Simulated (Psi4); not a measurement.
**C2H7AlO (SMILES C[CH2][AlH][OH]): HSE06/6-31G(d) (spherical functions)**

What is the energy change on altering one bond length of C2H7AlO at HSE06/6-31G* (spherical functions)? 

Program for the calculation: Psi4 1.11.

5 further runs of the same task are left out: 4 that didn't finish, 1 set aside as unsound or not needed. Runs told in other sessions of the task aren't counted.

### Step 1. The molecule

C2H7AlO has 11 atoms, charge 0, and is taken as a singlet. As SMILES, `C[CH2][AlH][OH]`. The coordinates come from a PBE0-D4/def2-TZVP relaxation. This is one conformer, not always the lowest.

Bond lengths: C1–C2 1.529 Å, C2–Al3 1.957 Å, Al3–O4 1.701 Å, C1–H5 1.094 Å, C1–H6 1.094 Å, C1–H7 1.094 Å, C2–H8 1.098 Å, C2–H9 1.098 Å, Al3–H10 1.582 Å, O4–H11 0.956 Å. Some angles: C1–C2–Al3 116.3°, C2–Al3–O4 121.1°, C1–C2–H8 110.2°, C1–C2–H9 110.2°, Al3–C2–H8 107.6°, Al3–C2–H9 107.6°, C2–C1–H5 111.7°, C2–C1–H6 112.3°, C2–C1–H7 111.7°, C2–Al3–H10 123.9°.

### Step 2. Energy and forces at HSE06/6-31G(d) (spherical functions)

Input file job.in:

```
memory 2200 MB

molecule molecule1 {
  0 1
  C
  C 1 1.528512
  Al 2 1.957353 1 116.27953
  O 3 1.700583 2 121.12693 1 -0.38562
  H 1 1.093905 2 111.69953 3 59.81954
  H 1 1.094218 5 106.94593 2 -123.22363
  H 1 1.093836 5 106.92451 6 -114.28607
  H 2 1.098417 1 110.22515 7 177.34692
  H 2 1.098413 8 104.14862 1 118.22173
  H 3 1.582401 4 115.00439 2 -179.94686
  H 4 0.955872 3 123.08474 10 -179.94909
  symmetry c1
  no_reorient
  no_com
}

set puream true
set e_convergence 1e-09
set d_convergence 1e-08
set scf_type pk
set dft_radial_points 99
set dft_spherical_points 590

gradient('hse06/6-31G*')
```

Launch:

```bash
psi4 -i job.in -o job.out -n 1
```

job.out:

```text
[...]
  Running in c1 symmetry.
[...]
  Nuclear repulsion =  154.697817065879264
[...]
  Multiplicity = 1
[...]
  Nalpha       = 20
  Nbeta        = 20
[...]
    Number of basis functions: 74
[...]
   @RKS iter   1:  -397.37587195378109   -3.77452e-01   1.32539e-02 DIIS/ADIIS
[...]
   @RKS iter  11:  -397.82686466211942   -6.99174e-12   8.56451e-09 DIIS
[...]
    Orbital Energies [Eh]
    ---------------------
    Doubly Occupied:
       1A    -56.124278     2A    -19.179118     3A    -10.204495
       4A    -10.190921     5A     -4.147245     6A     -2.681164
       7A     -2.675113     8A     -2.673029     9A     -0.972932
      10A     -0.752779    11A     -0.610076    12A     -0.491470
      13A     -0.434090    14A     -0.418747    15A     -0.369794
      16A     -0.342702    17A     -0.340461    18A     -0.318361
      19A     -0.307770    20A     -0.255341
[...]
  @RKS Final Energy:  -397.82686466211942
   => Energetics <=
    Nuclear Repulsion Energy =            154.6978170658792635
    One-Electron Energy =                -855.5761741112647769
    Two-Electron Energy =                 334.3749375509409560
    DFT Exchange-Correlation Energy =     -31.3234451676748478
    Empirical Dispersion Energy =           0.0000000000000000
    VV10 Nonlocal Energy =                  0.0000000000000000
    Total Energy =                       -397.8268646621194193
[...]
 Multipole Moments:
 ------------------------------------------------------------------------------------
     Multipole            Electronic (a.u.)      Nuclear  (a.u.)        Total (a.u.)
 ------------------------------------------------------------------------------------
 L = 1.  Multiply by 2.5417464519 to convert [e a0] to [Debye]
 Dipole X            :         -0.0097402            0.0065288           -0.0032114
 Dipole Y            :         -5.1006322            5.6165833            0.5159511
 Dipole Z            :          3.6441084           -4.2435028           -0.5993945
 Magnitude           :                                                    0.7908790
[...]
  -Total Gradient:
     Atom            X                  Y                   Z
    ------   -----------------  -----------------  -----------------
       1        0.000050497186     0.000255568173    -0.000346123008
       2       -0.000010526534    -0.001176743066    -0.000214099978
       3       -0.000098633288    -0.004842370506    -0.002487605309
       4        0.000023838864     0.008262489749    -0.002388601185
       5        0.001655044683     0.000727409552     0.000781298319
       6        0.000001704760    -0.001930442034     0.000820945258
       7       -0.001685738598     0.000741232431     0.000784844858
       8        0.001491438612    -0.000965544686    -0.000271176091
       9       -0.001473856560    -0.000921888851    -0.000288590895
      10        0.000014514806     0.000665245610    -0.002062015333
      11        0.000032183721    -0.000811511347     0.005657922559
[...]
```

It took 2.1 min on 1 thread of Intel Xeon Platinum 8175M at 2.50GHz (Skylake/Cascade Lake), shared host; peak memory 1.4 GiB.

### Step 3. The distorted shape

Input file c2h7alo.in:

```
memory 2200 MB

molecule system {
  0 1
  C
  C 1 1.9871
  Al 2 1.957353 1 116.27952
  O 3 1.700583 2 121.12693 1 -0.38562
  H 1 1.093905 2 111.69953 3 59.81955
  H 1 1.094218 5 106.94593 2 -123.22362
  H 1 1.093836 5 106.92451 6 -114.28607
  H 2 1.098417 3 107.59157 4 123.74166
  H 2 1.098413 8 104.14862 3 -114.05817
  H 3 1.582401 4 115.00439 2 -179.94686
  H 4 0.955872 3 123.08474 10 -179.94909
  units angstrom
  symmetry c1
}

set globals {
  basis 6-31G*
  puream true
  e_convergence 1e-09
  d_convergence 1e-08
  scf_type pk
  dft_radial_points 99
  dft_spherical_points 590
}

energy_value, wavefunction = gradient("hse06", return_wfn=True)
oeprop(wavefunction, "MAYER_INDICES", "MULLIKEN_CHARGES", "WIBERG_LOWDIN_INDICES")
```

Launch:

```bash
psi4 c2h7alo.in c2h7alo.out -n 1
```

c2h7alo.out:

```text
[...]
  Running in c1 symmetry.
[...]
  Nuclear repulsion =  147.506351221950013
[...]
  Multiplicity = 1
[...]
  Nalpha       = 20
  Nbeta        = 20
[...]
    Number of basis functions: 74
[...]
   @RKS iter   1:  -397.38675216909218   -7.45409e-01   1.23305e-02 DIIS/ADIIS
[...]
   @RKS iter  11:  -397.77197348089805   -2.52385e-11   9.29927e-09 DIIS
[...]
    Orbital Energies [Eh]
    ---------------------
    Doubly Occupied:
       1A    -56.126421     2A    -19.175938     3A    -10.229948
       4A    -10.217184     5A     -4.148892     6A     -2.682870
       7A     -2.676850     8A     -2.674632     9A     -0.969757
      10A     -0.697927    11A     -0.637259    12A     -0.488956
      13A     -0.405880    14A     -0.396253    15A     -0.368749
      16A     -0.354096    17A     -0.327854    18A     -0.304925
      19A     -0.304075    20A     -0.261445
[...]
  @RKS Final Energy:  -397.77197348089805
   => Energetics <=
    Nuclear Repulsion Energy =            147.5063512219500126
    One-Electron Energy =                -841.2323379815921953
    Two-Electron Energy =                 327.1747876002760336
    DFT Exchange-Correlation Energy =     -31.2207743215319233
    Empirical Dispersion Energy =           0.0000000000000000
    VV10 Nonlocal Energy =                  0.0000000000000000
    Total Energy =                       -397.7719734808980547
[...]
 Multipole Moments:
 ------------------------------------------------------------------------------------
     Multipole            Electronic (a.u.)      Nuclear  (a.u.)        Total (a.u.)
 ------------------------------------------------------------------------------------
 L = 1.  Multiply by 2.5417464519 to convert [e a0] to [Debye]
 Dipole X            :         -0.0096349            0.0065288           -0.0031061
 Dipole Y            :         -5.0906779            5.6165836            0.5259057
 Dipole Z            :          4.4040123           -5.0083925           -0.6043802
 Magnitude           :                                                    0.8011628
[...]
  -Total Gradient:
     Atom            X                  Y                   Z
    ------   -----------------  -----------------  -----------------
       1        0.000048317026    -0.001390157735    -0.056715321758
       2       -0.000011192100     0.002999412155     0.060846203018
       3       -0.000088556146    -0.004179350213     0.007559865565
       4        0.000027587802     0.009547933607    -0.004171025273
       5        0.003090739380     0.001393298413    -0.010530260881
       6        0.000002095375    -0.002980395704    -0.010806769383
       7       -0.003126170699     0.001409904895    -0.010527647830
       8        0.002911208291    -0.002415910979     0.010499398282
       9       -0.002892817098    -0.002375091078     0.010482509288
      10        0.000013951062    -0.000271343695    -0.001971866015
      11        0.000025378962    -0.001724091894     0.005307973209
[...]
  Mulliken Charges: (a.u.)
   Center  Symbol    Alpha    Beta     Spin     Total
       1     C     3.26887  3.26887  0.00000 -0.53774
       2     C     3.29291  3.29291  0.00000 -0.58582
       3    AL     6.15741  6.15741  0.00000  0.68517
       4     O     4.39259  4.39259  0.00000 -0.78519
       5     H     0.41242  0.41242  0.00000  0.17515
       6     H     0.40876  0.40876  0.00000  0.18249
       7     H     0.41232  0.41232  0.00000  0.17537
       8     H     0.40824  0.40824  0.00000  0.18352
       9     H     0.40818  0.40818  0.00000  0.18363
      10     H     0.55330  0.55330  0.00000 -0.10660
      11     H     0.28499  0.28499  0.00000  0.43003
[...]
```

It took 2 min on 1 thread of Intel Xeon Platinum 8175M at 2.50GHz (Skylake/Cascade Lake), shared host; peak memory 1.4 GiB.

### Step 4. Outcome

At HSE06/6-31G* (spherical functions):

| quantity | value |
| --- | --- |
| first shape: total energy | -397.82686 Eh |
| first shape: dipole moment | 2.01 D |
| first shape: HOMO energy | -6.95 eV |
| first shape: LUMO energy | -0.64 eV |
| first shape: HOMO–LUMO gap | 6.31 eV |
| first shape: largest force on an atom | 0.442 eV/Å |
| distorted shape: total energy | -397.77197 Eh |
| distorted shape: dipole moment | 2.04 D |
| distorted shape: HOMO energy | -7.11 eV |
| distorted shape: LUMO energy | -0.60 eV |
| distorted shape: HOMO–LUMO gap | 6.52 eV |
| distorted shape: largest force on an atom | 3.133 eV/Å |
| energy change with the C1–C2 bond stretched from 1.529 to 1.987 Å | 1.494 eV |

What this shows: With the C1–C2 bond stretched from 1.529 to 1.987 Å the energy rises by 1.49 eV (144 kJ/mol). The first shape isn't relaxed at this level, so the change isn't measured from a minimum. The largest force (first shape) is 0.44 eV/Å: the shape isn't a stationary point for this species at this level. Mulliken charges (distorted shape) run from -0.79 on O4 to +0.69 on Al3; they depend strongly on the basis.
